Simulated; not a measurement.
# MnWCl3: what a guessed cell relaxes into

The task: take a trial cell of MnWCl3 to zero force and stress.

Program: an electronic-structure code. Level of theory: DFT PBE, scalar-relativistic, plane waves, PAW. These are calculated values, not measurements.

1 further run of the same task is left out (it didn't finish).

**1. The structure to begin with**

Symmetry: Pm-3m, No. 221, cubic system. The conventional cell has a = 4.855 Å, b = 4.855 Å, c = 4.855 Å, α = 90.00°, β = 90.00°, γ = 90.00°. Mn (site symmetry m-3m) is surrounded by 12 Cl at 3.43 Å. W (site symmetry m-3m) has 6 Cl at 2.43 Å as nearest neighbours. Around Cl (site symmetry 4/mmm) lie 2 W at 2.43 Å and 4 Mn at 3.43 Å.

Structure file:

```cif
data_structure
_symmetry_space_group_name_H-M 'P 1'
_symmetry_Int_Tables_number 1
_cell_length_a 4.8554
_cell_length_b 4.8554
_cell_length_c 4.8554
_cell_angle_alpha 90.000
_cell_angle_beta 90.000
_cell_angle_gamma 90.000
_cell_volume 114.46
loop_
_atom_site_label
_atom_site_type_symbol
_atom_site_fract_x
_atom_site_fract_y
_atom_site_fract_z
_atom_site_occupancy
Mn1 Mn 0.00000 0.00000 0.00000 1
W1 W 0.50000 0.50000 0.50000 1
Cl1 Cl 0.00000 0.50000 0.50000 1
Cl2 Cl 0.50000 0.00000 0.50000 1
Cl3 Cl 0.50000 0.50000 0.00000 1
```

The cell is invented: species swapped into a database cell of ErBRh3 (Pm-3m, No. 221), with Mn on the Er sites, W on the B sites and Cl on the Rh sites. The dimensions are guesses.

**2. A first look at the guess**

input.yaml reads:

```yaml
crystal:
  lattice:
    - [4.85537825, 0.0, 0.0]
    - [0.0, 4.85537825, 0.0]
    - [0.0, 0.0, 4.85537825]
  atoms:
    - { symbol: Mn, position: [0.0, 0.0, 0.0], spin: 4.0 }
    - { symbol: W, position: [0.5, 0.5, 0.5] }
    - { symbol: Cl, position: [0.0, 0.5, 0.5] }
    - { symbol: Cl, position: [0.5, 0.0, 0.5] }
    - { symbol: Cl, position: [0.5, 0.5, 0.0] }
basis:
  ecutwfc: 420
kpoints:
  mp_grid: { grid: [4, 4, 4] }
hamiltonian:
  xc: pbe
scf:
  occupations: { method: gaussian, width: 0.1 }
  lower_state_search: "off"
output:
  forces: true
  stress: true
  eigenvalues: true
  populations: true
magnetization:
  spin_polarized: true
```

Launch:

```sh
dft run input.yaml --threads 1 --pin off --max-ram 2048MiB --backend cpu --events-out ev --progress --plain --runs-dir out
```

Output (excerpt; [...] marks lines left out):

```text
Warning: RAYON_NUM_THREADS=1 ignored (pool sized by the plan → 1); use --threads N
[...]
Pseudopotentials: kind: paw
Pseudopotential: Mn, paw, valence charge 15, recommended cutoff 420 eV (normal), Mn.paw
Pseudopotential: W, paw, valence charge 14, recommended cutoff 420 eV (normal), W.paw
Pseudopotential: Cl, paw, valence charge 7, recommended cutoff 420 eV (normal), Cl.paw
Functional definition: PBE
[...]
Crystal: 5 atoms, lattice volume = 114.464 Å³
Basis set: ecut = 420 eV, 2205 PW (Γ), exchange–correlation on 72×72×72 points (8 copies of the dense FFT grid, shifted against one another)
Bands: 33, of which v1, the nominal top of the filled ones, is band 25 counted from 1 (24 counted from 0)
Symmetry: 48 space group operations
Space group: Pm-3m (ITA 221), of the structure as read, at distance tolerance 4.9e-5 Å
Magnetic group: BNS 221.92 (UNI 1594), of the structure as read, at distance tolerance 4.9e-5 Å
k-points: 10 of 64
[...]
Starting moments: Σ|m| = 4 μB on 1 of 5 sites
[...]
SCF iter   1: F=—  HF=-17562.456954 eV  |F-HF|=—  |Δ(HF+E_count)|=         —  Δρ=3.45e-1 (↑1.06e-1 ↓3.45e-1)  dr2=3.14e2  dr2_m=1.63e1  M=0.119 μB ∫|m|=0.327 μB  β_m=0.30  ethr=3.10e-3  ⟨swp⟩=5.9  Hψ=2568  notcnv=0
[...]
spin=Collinear: Resta preconditioning applied to the charge; magnetization (m = ρ↑ − ρ↓) channel mixes plain (no charge-response kernel on spin).
[...]
SCF converged after 22 iterations
Magnetization: 6.3409 μB (28.1704 up, 21.8296 down)
Absolute magnetization: 6.3425 μB (∫|ρ↑−ρ↓|, with the PAW one-centre terms)
Spin contamination: 0.0152 ħ² per cell (⟨S²⟩ above its minimum at these occupations)
Per-site moments (μB) at R_I (Å): [(5.154956557537587, 1.4162242403927774), (0.4225242962349551, 1.0014217640625), (0.06366220364787818, 1.0014217640625), (0.06366220364787807, 1.0014217640625), (0.06366220364787821, 1.0014217640625)]
Free energy (F): -17519.956986 eV
[...]
E sigma→0 (E₀):  -17519.946928 eV
Entropy (-TS):   -0.020116 eV (-4.023 meV/atom)
Fermi energy:    8.678994 eV
[...]
--- Forces (eV/Å), atoms counted from 1 ---
  atom   1  Mn    -0.00000000    -0.00000000    -0.00000000
  atom   2  W      0.00000000     0.00000000    -0.00000000
  atom   3  Cl     0.00000000     0.00000000     0.00000000
  atom   4  Cl     0.00000000    -0.00000000    -0.00000000
  atom   5  Cl     0.00000000     0.00000000     0.00000000
[...]
--- Stress (GPa, compression-positive) ---
       -0.218168       0.000000       0.000000
        0.000000      -0.218168      -0.000000
        0.000000      -0.000000      -0.218168
  P = ⅓ Tr σ = -0.2182 GPa (-2.182 kbar)
--- Band table (eV; the first three rows and the last of 20) ---
[...]
--- Löwdin populations: 5 sites ---
  site symbol       q [e]    m [muB]
     0     Mn     14.3882     5.5255
     1      W     13.5565     0.6036
     2     Cl      7.2490     0.0581
     3     Cl      7.2490     0.0581
     4     Cl      7.2490     0.0581
  spilling = 0.006166 (of n_electrons = 50.000000)
```

Run time: 11 s. Hardware: 1 thread of Arm Neoverse V2, shared host; peak memory 0.4 GiB.

Per atom:

| atom | moment in the atom's sphere (μB) | Löwdin electrons |
| --- | --- | --- |
| Mn1 | 5.15 | 14.39 |
| W2 | 0.42 | 13.56 |
| Cl3 | 0.06 | 7.25 |
| Cl4 | 0.06 | 7.25 |
| Cl5 | 0.06 | 7.25 |

The Löwdin counts miss 0.31 of the 50 electrons, which the atomic orbitals do not span, so they are no charges.

Read-out: pressure -0.2 GPa, largest force 0.00 eV/Å, gap on this mesh none (metal). The relaxation goes to the converged mesh at once.

**3. Final relaxation**

input.yaml reads:

```yaml
crystal:
  lattice:
    - [4.85537825, 0.0, 0.0]
    - [0.0, 4.85537825, 0.0]
    - [0.0, 0.0, 4.85537825]
  atoms:
    - { symbol: Mn, position: [0.0, 0.0, 0.0], spin: 5.67 }
    - { symbol: W, position: [0.5, 0.5, 0.5], spin: 0.46 }
    - { symbol: Cl, position: [0.0, 0.5, 0.5] }
    - { symbol: Cl, position: [0.5, 0.0, 0.5] }
    - { symbol: Cl, position: [0.5, 0.5, 0.0] }
basis:
  ecutwfc: 420
kpoints:
  mp_grid: { grid: [8, 8, 8] }
hamiltonian:
  xc: pbe
scf:
  occupations: { method: gaussian, width: 0.1 }
output:
  forces: true
  stress: true
  eigenvalues: true
  populations: true
magnetization:
  spin_polarized: true
relax:
  adjacent_minimum: "off"
  f_tol: 0.01
  max_steps: 80
  cell: { stress_tol: 0.05 }
```

Launch:

```sh
dft run input.yaml --threads 1 --pin off --max-ram 2048MiB --backend cpu --events-out ev --progress --plain --runs-dir out
```

Output:

```text
Warning: where an SCF of this run starts from atoms to list the orders of its open shells, Mn (site 0, from 0) starts with 5.00 μB on its 3d shell, in the place of the 5.67 μB that the deck gives it: its open shells can hold no more by Hund's first rule. To start from spheres of the given moment, type scf.initial_density.shell_occupations: []
Warning: RAYON_NUM_THREADS=1 ignored (pool sized by the plan → 1); use --threads N
Engine: dft, aarch64-unknown-linux-gnu
[... 5 set-up lines as earlier in the session ...]
  parameter kappa = 0.804
  parameter beta = 0.06672455060314922
  exchange = pbe_x(kappa = kappa, mu = beta*pi^2/3)
  correlation = pbe_c(beta = beta)
Crystal: 5 atoms, lattice volume = 114.464 Å³
Basis set: ecut = 420 eV, 2205 PW (Γ), exchange–correlation on 72×72×72 points (8 copies of the dense FFT grid, shifted against one another)
Bands: 34, of which v1, the nominal top of the filled ones, is band 25 counted from 1 (24 counted from 0)
[... 2 set-up lines as earlier in the session ...]
Magnetic group: BNS 221.92 (UNI 1594), of the structure as read, at distance tolerance 4.9e-5 Å
k-points: 35 of 512
Non-local potential: Mn, projectors of the file, l = 0: 3, l = 1: 2, l = 2: 3, l = 3: 1
Non-local potential: W, projectors of the file, l = 0: 3, l = 1: 2, l = 2: 2, l = 3: 1
Non-local potential: Cl, projectors of the file, l = 0: 2, l = 1: 2, l = 2: 2
PAW form: soft (Blöchl's): semilocal exchange-correlation on the pseudo side does not see the compensation charge
PAW one-centre angular grid: Mn, 590 points (default); XC on 64 Gauss nodes
PAW one-centre angular grid: W, 590 points (default); XC on 64 Gauss nodes
PAW one-centre angular grid: Cl, 110 points (default); XC on 64 Gauss nodes
Initial density: superposition of atomic densities (chi_scale 0.1, normalization cell, long waves kept (reshape's long-wave potential 0.07 eV rms))
Starting moments: Σ|m| = 6.13 μB on 2 of 5 sites
Initial wavefunctions: pseudopotential atomic-orbital guess
Functional: x = pbe(κ = 0.804, μ = 0.2195149727645171), c = pbe(β = 0.06672455060314922)
SCF iter   1: F=—  HF=-17526.020392 eV  |F-HF|=—  |Δ(HF+E_count)|=         —  Δρ=1.71e-1 (↑7.20e-2 ↓1.71e-1)  dr2=9.83e1  dr2_m=3.02e0  M=3.338 μB ∫|m|=3.390 μB  β_m=0.30  ethr=3.10e-3  ⟨swp⟩=6.2  Hψ=9314  notcnv=0
Mixer restart at iter 1: flushing history
preconditioner: auto → Kerker (q_TF=auto, 2.377 Å⁻¹)  [metal: Δε(μ)=0.017 eV  Ē_g=8.230 eV  σ=0.100 eV  W_gap=0.09  n_scr=26 (ndim 8)  ℏωp=20.2 eV  f_vac=0.001  D(μ)=9.78/eV (n_scr^D=122)]
spin=Collinear: Kerker preconditioning applied to the charge; magnetization (m = ρ↑ − ρ↓) channel mixes plain (no charge-response kernel on spin).
SCF iter   2: F=—  HF=-17521.647061 eV  |F-HF|=—  |Δ(HF+E_count)|=    4.37e0  Δρ=5.25e-2 (↑2.68e-2 ↓5.25e-2)  dr2=1.76e1  dr2_m=3.85e-1  M=4.395 μB ∫|m|=4.414 μB  β_m=0.36  ethr=3.10e-3  ⟨swp⟩=3.6  Hψ=6244  notcnv=0  defer=147
SCF iter   3: F=—  HF=-17519.384610 eV  |F-HF|=—  |Δ(HF+E_count)|=    2.26e0  Δρ=1.98e-2 (↑1.98e-2 ↓1.47e-2)  dr2=2.58e0  dr2_m=5.22e-2  M=5.077 μB ∫|m|=5.078 μB  β_m=0.52  ethr=3.10e-3  ⟨swp⟩=3.4  Hψ=4039  notcnv=0  defer=124
SCF iter   4: F=—  HF=-17518.968325 eV  |F-HF|=—  |Δ(HF+E_count)|=   4.16e-1  Δρ=2.53e-2 (↑1.01e-2 ↓2.53e-2)  dr2=1.13e0  dr2_m=1.17e-1  M=5.583 μB ∫|m|=5.583 μB  β_m=0.76  ethr=3.10e-3  ⟨swp⟩=2.5  Hψ=3740  notcnv=0  defer=136
SCF iter   5: F=—  HF=-17519.703066 eV  |F-HF|=—  |Δ(HF+E_count)|=   7.35e-1  Δρ=1.62e-2 (↑5.14e-3 ↓1.62e-2)  dr2=3.05e-1  dr2_m=8.71e-2  M=5.792 μB ∫|m|=5.792 μB  β_m=0.88  ethr=2.25e-3  ⟨swp⟩=2.6  Hψ=3743  notcnv=0  defer=140
SCF iter   6: F=—  HF=-17519.864353 eV  |F-HF|=—  |Δ(HF+E_count)|=   1.61e-1  Δρ=5.38e-3 (↑3.34e-3 ↓5.38e-3)  dr2=1.07e-1  dr2_m=1.61e-3  M=5.935 μB ∫|m|=5.936 μB  β_m=0.85  ethr=6.10e-4  ⟨swp⟩=2.5  Hψ=3569  notcnv=0  defer=134
SCF iter   7: F=—  HF=-17519.874534 eV  |F-HF|=—  |Δ(HF+E_count)|=         —  Δρ=2.37e-3 (↑7.52e-4 ↓2.37e-3)  dr2=1.05e-2  dr2_m=2.18e-3  M=5.830 μB ∫|m|=5.831 μB  β_m=0.85  ethr=2.14e-4  ⟨swp⟩=2.1  Hψ=3421  notcnv=0  defer=133
Mixer restart at iter 7: flushing history
SCF iter   8: F=—  HF=-17520.207528 eV  |F-HF|=—  |Δ(HF+E_count)|=         —  Δρ=2.14e-2 (↑2.14e-2 ↓2.12e-2)  dr2=2.42e-3  dr2_m=4.75e-1  M=4.159 μB ∫|m|=6.739 μB  β_m=1.00  ethr=2.11e-5  ⟨swp⟩=2.0  Hψ=4280  notcnv=0  defer=130
Mixer restart at iter 8: flushing history
SCF iter   9: F=—  HF=-17519.983985 eV  |F-HF|=—  |Δ(HF+E_count)|=   2.24e-1  Δρ=3.87e-3 (↑3.70e-3 ↓3.87e-3)  dr2=4.47e-3  dr2_m=1.38e-2  M=3.983 μB ∫|m|=6.989 μB  β_m=0.85  ethr=1.00e-4  ⟨swp⟩=2.5  Hψ=4752  notcnv=0  defer=130
SCF iter  10: F=—  HF=-17519.986420 eV  |F-HF|=—  |Δ(HF+E_count)|=   2.43e-3  Δρ=1.77e-3 (↑1.77e-3 ↓1.65e-3)  dr2=5.84e-3  dr2_m=1.35e-3  M=3.950 μB ∫|m|=7.009 μB  β_m=0.86  ethr=8.94e-6  ⟨swp⟩=2.5  Hψ=4936  notcnv=0  defer=86
SCF iter  11: F=—  HF=-17519.986882 eV  |F-HF|=—  |Δ(HF+E_count)|=   4.62e-4  Δρ=1.45e-3 (↑1.33e-3 ↓1.45e-3)  dr2=4.79e-3  dr2_m=6.51e-4  M=3.940 μB ∫|m|=7.065 μB  β_m=0.74  ethr=8.94e-6  ⟨swp⟩=2.0  Hψ=4462  notcnv=0  defer=85
SCF iter  12: F=—  HF=-17519.986186 eV  |F-HF|=—  |Δ(HF+E_count)|=   6.97e-4  Δρ=2.27e-4 (↑1.63e-4 ↓2.27e-4)  dr2=3.87e-5  dr2_m=3.21e-5  M=3.919 μB ∫|m|=7.075 μB  β_m=0.87  ethr=8.94e-6  ⟨swp⟩=2.1  Hψ=4385  notcnv=0  defer=82
SCF iter  13: F=—  HF=-17519.986249 eV  |F-HF|=—  |Δ(HF+E_count)|=   6.34e-5  Δρ=4.42e-5 (↑2.02e-5 ↓4.42e-5)  dr2=4.56e-6  dr2_m=3.85e-7  M=3.913 μB ∫|m|=7.082 μB  β_m=0.93  ethr=7.74e-8  ⟨swp⟩=2.3  Hψ=4058  notcnv=0  defer=82
SCF iter  14: F=—  HF=-17519.986250 eV  |F-HF|=—  |Δ(HF+E_count)|=   4.46e-7  Δρ=2.13e-5 (↑6.52e-6 ↓2.13e-5)  dr2=7.69e-7  dr2_m=1.14e-7  M=3.913 μB ∫|m|=7.081 μB  β_m=0.97  ethr=9.12e-9  ⟨swp⟩=2.2  Hψ=3353  notcnv=0  defer=82
SCF iter  15: F=—  HF=-17519.986250 eV  |F-HF|=—  |Δ(HF+E_count)|=   1.82e-7  Δρ=1.29e-5 (↑6.30e-6 ↓1.29e-5)  dr2=3.18e-7  dr2_m=5.43e-8  M=3.913 μB ∫|m|=7.081 μB  β_m=0.98  ethr=1.54e-9  ⟨swp⟩=1.5  Hψ=2512  notcnv=0  defer=82
SCF iter  16: F=—  HF=-17519.986250 eV  |F-HF|=—  |Δ(HF+E_count)|=  7.35e-10  Δρ=3.50e-6 (↑3.50e-6 ↓2.95e-6)  dr2=4.65e-9  dr2_m=9.86e-9  M=3.913 μB ∫|m|=7.081 μB  β_m=0.99  ethr=6.37e-10  ⟨swp⟩=1.8  Hψ=2671  notcnv=0  defer=82
iter 17 did not close the SCF: its close was put off until two iterations running show no level that it waits for move by more than its bar (scf_convergence_deferred on its scf_iter line)
SCF iter  17: F=-17519.986250 eV  HF=-17519.986250 eV  |F-HF|=1.38e-9  |Δ(HF+E_count)|=   3.42e-9  Δρ=1.20e-6 (↑9.22e-7 ↓1.20e-6)  dr2=8.83e-10  dr2_m=9.85e-10  M=3.913 μB ∫|m|=7.081 μB  β_m=1.00  ethr=9.30e-12  ⟨swp⟩=6.8  Hψ=9170  notcnv=0
iter 18 did not close the SCF: its close was put off until two iterations running show no level that it waits for move by more than its bar (scf_convergence_deferred on its scf_iter line)
SCF iter  18: F=-17519.986250 eV  HF=-17519.986250 eV  |F-HF|=6.11e-10  |Δ(HF+E_count)|=   2.85e-9  Δρ=6.58e-7 (↑1.27e-7 ↓6.58e-7)  dr2=8.97e-10  dr2_m=1.37e-10  M=3.913 μB ∫|m|=7.081 μB  β_m=1.00  ethr=1.77e-12  ⟨swp⟩=1.0  Hψ=6659  notcnv=0
SCF iter  19: F=-17519.986250 eV  HF=-17519.986250 eV  |F-HF|=0.00e0  |Δ(HF+E_count)|=  9.46e-11  Δρ=8.32e-8 (↑4.07e-8 ↓8.32e-8)  dr2=1.18e-11  dr2_m=3.12e-12  M=3.913 μB ∫|m|=7.081 μB  ethr=1.77e-12  ⟨swp⟩=1.0  Hψ=5558  notcnv=0
SCF 1 converged in 19 iterations: F = -17519.986250 eV  dr2 = 1.18e-11
relax step   1: F+E_penalty+E_count = -17519.98624990 eV  Δ(F+E_penalty+E_count) = +0.000e0 eV  max|allowed force component| = 2.538e-29 eV/Å  Δτ_max = 0.0000 Å  P = +0.946 GPa  Ω = 114.464 Å³  (19 SCF iters, dr2 threshold 1.00e-7 eV, accepted)
[... 30 lines left out ...]
relax step   2: F+E_penalty+E_count = -17519.99853335 eV  Δ(F+E_penalty+E_count) = -1.228e-2 eV  max|allowed force component| = 9.172e-29 eV/Å  Δτ_max = 0.0000 Å  P = +1.708 GPa  Ω = 116.012 Å³  energy of the carried Pulay correction = -2.411e-4 eV  (17 SCF iters, dr2 threshold 5.00e-7 eV, accepted)
[... 16 lines left out ...]
relax step   3: F+E_penalty+E_count = -17520.02417260 eV  Δ(F+E_penalty+E_count) = -2.564e-2 eV  max|allowed force component| = 2.044e-30 eV/Å  Δτ_max = 0.0000 Å  P = +0.663 GPa  Ω = 119.494 Å³  energy of the carried Pulay correction = -7.718e-4 eV  (9 SCF iters, dr2 threshold 5.00e-7 eV, accepted)
[... 16 lines left out ...]
relax step   4: F+E_penalty+E_count = -17520.02782416 eV  Δ(F+E_penalty+E_count) = -3.652e-3 eV  max|allowed force component| = 1.504e-29 eV/Å  Δτ_max = 0.0000 Å  P = -0.124 GPa  Ω = 121.815 Å³  energy of the carried Pulay correction = -1.117e-3 eV  (9 SCF iters, dr2 threshold 5.00e-7 eV, accepted)
[... 15 lines left out ...]
relax step   5: F+E_penalty+E_count = -17520.02801583 eV  Δ(F+E_penalty+E_count) = -1.917e-4 eV  max|allowed force component| = 6.101e-30 eV/Å  Δτ_max = 0.0000 Å  P = +0.006 GPa  Ω = 121.444 Å³  energy of the carried Pulay correction = -1.062e-3 eV  (9 SCF iters, dr2 threshold 3.83e-8 eV, accepted)
[... 15 lines left out ...]
relax step   6: F+E_penalty+E_count = -17520.02906058 eV  Δ(F+E_penalty+E_count) = -1.045e-3 eV  max|allowed force component| = 2.485e-30 eV/Å  Δτ_max = 0.0000 Å  P = +0.006 GPa  Ω = 121.444 Å³  stress off target by 5.50e-3 GPa  SCF on the basis re-selected at this cell (its energy is not comparable with the rows above)  (9 SCF iters)
basis re-selected at this cell: Δ(F+E_penalty+E_count) = -1.045e-3 eV, ΔP = -0.000 GPa vs the last step (what re-selecting the basis moved, of the pressure what is left beyond the Pulay correction that the steps carried, after the strain that the cell walked since its last selection, with what the two solves' SCF thresholds leave and, on support functions, any second-order correction that the steps lacked; it is no measure of the basis error at this ecutwfc). This SCF's stress stands 5.50e-3 GPa from its target on what of the cell is left free (relax.cell.stress_tol is 5.00e-2 GPa) and its largest allowed force component is 2.48e-30 eV/Å (relax.f_tol is 1.00e-2 eV/Å): within both
SCF converged after 9 iterations
Magnetization: 2.8599 μB (26.4299 up, 23.5701 down)
Absolute magnetization: 8.1888 μB (∫|ρ↑−ρ↓|, with the PAW one-centre terms)
Spin contamination: 2.7771 ħ² per cell (⟨S²⟩ above its minimum at these occupations)
Per-site moments (μB) at R_I (Å): [(5.1903524392811295, 1.4444458052933407), (-1.6851726165411434, 1.0213774239793847), (-0.026944438161410837, 1.0213774239793847), (-0.02694443816141088, 1.0213774239793847), (-0.02694443816141095, 1.0213774239793847)]
Free energy (F): -17520.029061 eV
Harris-Foulkes:  -17520.029061 eV  (|F-HF|=3.64e-12)
Internal energy: -17520.014413 eV  (E = F + TS)
E sigma→0 (E₀):  -17520.021737 eV
Entropy (-TS):   -0.014647 eV (-2.929 meV/atom)
Fermi energy:    7.979803 eV
--- Per-component energies (eV) ---
  E_band       = -675.431064
  E_kinetic    = 1230.638295
  E_local      = -4625.776855  (includes V_loc(G=0)·N_el)
  E_nonlocal   = 344.710681
  E_hartree    = 1771.998443
  E_xc         = -694.416294
  E_vxc        = -740.362222  (∫ρ·V_xc dr)
  E_paw        = -11849.862341  (= ΣΔE_a)
  E_vpaw       = -428.637933  (= ΣTr[D̂ρ^β])
  E_aug_tail   = 0.000201  (compensation charges beyond the density's cutoff)
  E_ewald      = -3697.306543
  E_smearing   = -0.014647  (= −TS)
  E_closure    = 0.000000  (closes the sum)
  Σ components = -17520.029061   (vs F -17520.029061, Δ=0.00e0)
--- Forces (eV/Å), atoms counted from 1 ---
  atom   1  Mn     0.00000000    -0.00000000    -0.00000000
  atom   2  W      0.00000000    -0.00000000     0.00000000
  atom   3  Cl     0.00000000    -0.00000000     0.00000000
  atom   4  Cl     0.00000000     0.00000000     0.00000000
  atom   5  Cl    -0.00000000     0.00000000    -0.00000000
  max |Σ_I F_I| component: 8.61e-30 eV/Å
--- Stress (GPa, compression-positive) ---
        0.005501       0.000000      -0.000000
        0.000000       0.005501      -0.000000
       -0.000000      -0.000000       0.005501
  P = ⅓ Tr σ = 0.0055 GPa (0.055 kbar)
--- Band table (eV; the first three rows and the last of 70) ---
  k-point 0 ↑: bands = ["-75.1834", "-66.1524", "-43.9336", "-43.9336", "-43.9336", "-30.2887", "-30.2887", "-30.2887", "-9.8088", "-9.0710", "-9.0710", "1.4083", "1.4083", "1.4083", "3.3625", "3.3625", "3.3625", "3.4890", "3.4890", "3.4890", "3.7360", "3.7360", "3.7360", "3.7959", "3.7959", "5.5743", "7.3636", "7.3636", "7.3636", "8.5839", "8.5839", "9.9348", "12.6267", "12.6267"]
[... 3 lines left out ...]
--- Relaxed structure (5 steps of the walk, 5 accepted, 1 SCFs on fresh bases) ---
  F+E_penalty+E_count = -17520.02906058 eV   max|allowed force component| = 2.485e-30 eV/Å   (the final SCF, on the basis selected at the relaxed cell)
  cell:  # Å, volume = 121.4442 Å³
    - [4.9521329647485315, -2.5077212817544984e-37, -3.851859888774472e-34]
    - [1.441939737008673e-34, 4.9521329647485315, 6.419766481290786e-35]
    - [-3.851859888774472e-34, 6.419766481290786e-35, 4.9521329647485315]
  atoms:
    - { symbol: Mn, position: [1.346988178073802e-35, -7.540654678074644e-37, 2.4791193461060963e-37] }
    - { symbol: W, position: [0.5, 0.5, 0.5] }
    - { symbol: Cl, position: [-3.470767084649252e-36, 0.5, 0.5] }
    - { symbol: Cl, position: [0.5, 2.272526067114995e-37, 0.5] }
    - { symbol: Cl, position: [0.5, 0.5, -6.197798366937917e-38] }
--- Löwdin populations: 5 sites ---
  site symbol       q [e]    m [muB]
     0     Mn     14.4229     5.5216
     1      W     13.3738    -2.4885
     2     Cl      7.3117    -0.0345
     3     Cl      7.3117    -0.0345
     4     Cl      7.3117    -0.0345
  spilling = 0.005364 (of n_electrons = 50.000000)
```

Wall time 2.6 min (1 thread of Arm Neoverse V2, shared host); peak memory 0.55 GiB.

The steps of the relaxation:

| step | E - E(step 1) (eV/cell) | largest force component (eV/Å) | pressure (GPa) | volume (Å³) |
| --- | --- | --- | --- | --- |
| 1 | 0.0000 | 0.0000 | 0.95 | 114.46 |
| 2 | -0.0123 | 0.0000 | 1.71 | 116.01 |
| 3 | -0.0379 | 0.0000 | 0.66 | 119.49 |
| 4 | -0.0416 | 0.0000 | -0.12 | 121.82 |
| 5 | -0.0418 | 0.0000 | 0.01 | 121.44 |
| 6 | -0.0428 | 0.0000 | 0.01 | 121.44 |

Step 1 is the start. Step 6 repeats the geometry before it on a plane-wave basis chosen anew for that cell, so its energy need not be comparable with the rows above.

|  | before | after | change |
| --- | --- | --- | --- |
| a (Å) | 4.855 | 4.952 | +2.0 % |
| b (Å) | 4.855 | 4.952 | +2.0 % |
| c (Å) | 4.855 | 4.952 | +2.0 % |
| volume (Å³/atom) | 22.89 | 24.29 | +6.1 % |
| shortest distance (Å) | 2.428 | 2.476 | +2.0 % |
| space group (0.01 Å) | Pm-3m | Pm-3m | same |

The run keeps the 48 symmetry operations of the start, so it could not have lowered the symmetry.

By site:

| atom | moment in the atom's sphere (μB) | Löwdin electrons |
| --- | --- | --- |
| Mn1 | 5.19 | 14.42 |
| W2 | -1.69 | 13.37 |
| Cl3 | -0.03 | 7.31 |
| Cl4 | -0.03 | 7.31 |
| Cl5 | -0.03 | 7.31 |

The Löwdin counts miss 0.27 of the 50 electrons, which the atomic orbitals do not span, so they are no charges.

(Continued in part 2 of 2.)
